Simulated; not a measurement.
I need harmonic frequencies at the relaxed geometry of C2H6AsF, SMILES C[AsH]CF. Use the DFT code, driven from Python. Settings (for the species named): CAM-B3LYP, def2-SVP basis, multiplicity 1.

```xyz
10

C    -0.9863    0.3188   -0.9516
As   -0.7950   -0.6791    0.6941
C     0.9847    0.0391    1.0210
F     1.9194   -0.2127   -0.0445
H    -1.9720    0.0367   -1.4771
H    -1.1008    1.4593   -0.7186
H    -0.1575    0.1941   -1.6506
H    -0.2104   -1.9101   -0.0783
H     1.4390   -0.4315    1.9825
H     0.9620    1.1341    1.2262
```

The script, `c2h6asf_freq.py`:
```python
"""Vibrations of C2H6AsF."""

import logging
import sys

import dft as az
import numpy as np

logging.basicConfig(stream=sys.stdout, format="[%(levelname)s] %(message)s")
log = logging.getLogger("c2h6asf")
log.setLevel(logging.INFO)

BASIS_SET = "def2-SVP"
FUNCTIONAL = "cam_b3lyp"

GEOMETRY = """
C    -0.98630    0.31880   -0.95160
As   -0.79500   -0.67910    0.69410
C     0.98470    0.03910    1.02100
F     1.91940   -0.21270   -0.04450
H    -1.97200    0.03670   -1.47710
H    -1.10080    1.45930   -0.71860
H    -0.15750    0.19410   -1.65060
H    -0.21040   -1.91010   -0.07830
H     1.43900   -0.43150    1.98250
H     0.96200    1.13410    1.22620
"""

mol = az.Crystal.molecule()
for line in GEOMETRY.strip().splitlines():
    symbol, *xyz = line.split()
    mol = mol.atom(symbol, [float(v) for v in xyz])

base = mol.calculation()
base = base.basis(gaussian=BASIS_SET)
base = base.functional(FUNCTIONAL)
symbols = [site.symbol for site in mol.cartesian_sites]
start = np.array([site.position_ang for site in mol.cartesian_sites], dtype=float)
summary = base.relax(force_tolerance=0.003, max_steps=100).run(threads=1).report
end = np.array(summary["positions_ang"])

log.info("bond        before    after (A)")
for i, j in [(0, 1), (0, 4), (0, 5), (0, 6), (1, 2), (1, 7), (2, 3), (2, 8), (2, 9)]:
    d0, d1 = (np.linalg.norm(xyz[i] - xyz[j]) for xyz in (start, end))
    print(f"{symbols[i]}{i}-{symbols[j]}{j}".ljust(10), f"{d0:8.4f} {d1:8.4f}")

# frequencies need a stationary point, so they are taken at the relaxed geometry
minimum = az.Crystal.molecule()
for symbol, xyz in zip(symbols, end):
    minimum = minimum.atom(symbol, xyz.tolist())
vibrating = (
    minimum.calculation()
    .basis(gaussian=BASIS_SET)  # atom-centred Gaussian functions
    .functional(FUNCTIONAL)
    .phonons(temperatures=(100, 500, 100))
)
vib = vibrating.run(threads=1).report["vibrations"]
sums = vib["harmonic_sums"]
modes = [m["omega_inv_cm"] for m in sums["modes_at_gamma"] if m["rigid_motion"] == "no"]
for number, w in enumerate(modes, start=1):
    log.info(f"mode {number:2d} {w:9.1f} 1/cm {w / 8065.544 * 1000:8.2f} meV")
print("imaginary modes:", sum(w < 0 for w in modes), " zero-point energy:", round(sums["zero_point_energy_ev"], 4), "eV")
log.info("T (K)   F_vib (eV)   S_vib (meV/K)   C_vib (meV/K)")
for row in zip(sums["temperatures_k"], sums["vibrational_free_energy_ev"], vib["entropy_ev_per_k"], vib["heat_capacity_ev_per_k"]):
    log.info(f"{row[0]:6.1f} {row[1]:11.4f} {1000 * row[2]:13.4f} {1000 * row[3]:15.4f}")
```

```console
$ python c2h6asf_freq.py
[INFO] bond        before    after (A)
C0-As1       1.9341   1.9649
C0-H4        1.1521   1.0982
C0-H5        1.1697   1.0988
C0-H6        1.0914   1.0967
As1-C2       1.9468   1.9770
As1-H7       1.5664   1.5225
C2-F3        1.4396   1.3741
C2-H8        1.1629   1.1021
C2-H9        1.1143   1.1028
[INFO] mode  1     119.9 1/cm    14.87 meV
[INFO] mode  2     167.2 1/cm    20.73 meV
[INFO] mode  3     197.5 1/cm    24.48 meV
[INFO] mode  4     316.7 1/cm    39.26 meV
[INFO] mode  5     572.6 1/cm    71.00 meV
[INFO] mode  6     600.6 1/cm    74.47 meV
[INFO] mode  7     689.4 1/cm    85.47 meV
[INFO] mode  8     691.6 1/cm    85.75 meV
[INFO] mode  9     856.5 1/cm   106.20 meV
[INFO] mode 10     917.1 1/cm   113.71 meV
[INFO] mode 11     961.8 1/cm   119.25 meV
[INFO] mode 12    1106.3 1/cm   137.16 meV
[INFO] mode 13    1263.7 1/cm   156.67 meV
[INFO] mode 14    1284.6 1/cm   159.27 meV
[INFO] mode 15    1327.4 1/cm   164.58 meV
[INFO] mode 16    1445.6 1/cm   179.23 meV
[INFO] mode 17    1462.7 1/cm   181.35 meV
[INFO] mode 18    1471.1 1/cm   182.39 meV
[INFO] mode 19    2226.0 1/cm   275.99 meV
[INFO] mode 20    3060.8 1/cm   379.49 meV
[INFO] mode 21    3073.7 1/cm   381.09 meV
[INFO] mode 22    3127.4 1/cm   387.75 meV
[INFO] mode 23    3174.6 1/cm   393.60 meV
[INFO] mode 24    3195.6 1/cm   396.21 meV
imaginary modes: 0  zero-point energy: 2.065 eV
[INFO] T (K)   F_vib (eV)   S_vib (meV/K)   C_vib (meV/K)
[INFO]  100.0      2.0619        0.1037          0.1906
[INFO]  200.0      2.0419        0.2955          0.3849
[INFO]  300.0      2.0027        0.4906          0.5924
[INFO]  400.0      1.9437        0.6885          0.7892
[INFO]  500.0      1.8651        0.8833          0.9575
```

The frequencies are harmonic and unscaled, in a modest basis. The result belongs to the one conformer reached from this start, and soft torsions count as harmonic oscillators. The whole script took 4.8 min on 1 thread of Arm Neoverse V1 (shared host), peak memory 0.36 GiB.

(A comment or docstring line of the script was reworded after the run, the code is as it ran; lines on the test bed's own set-up are left out of the output.)
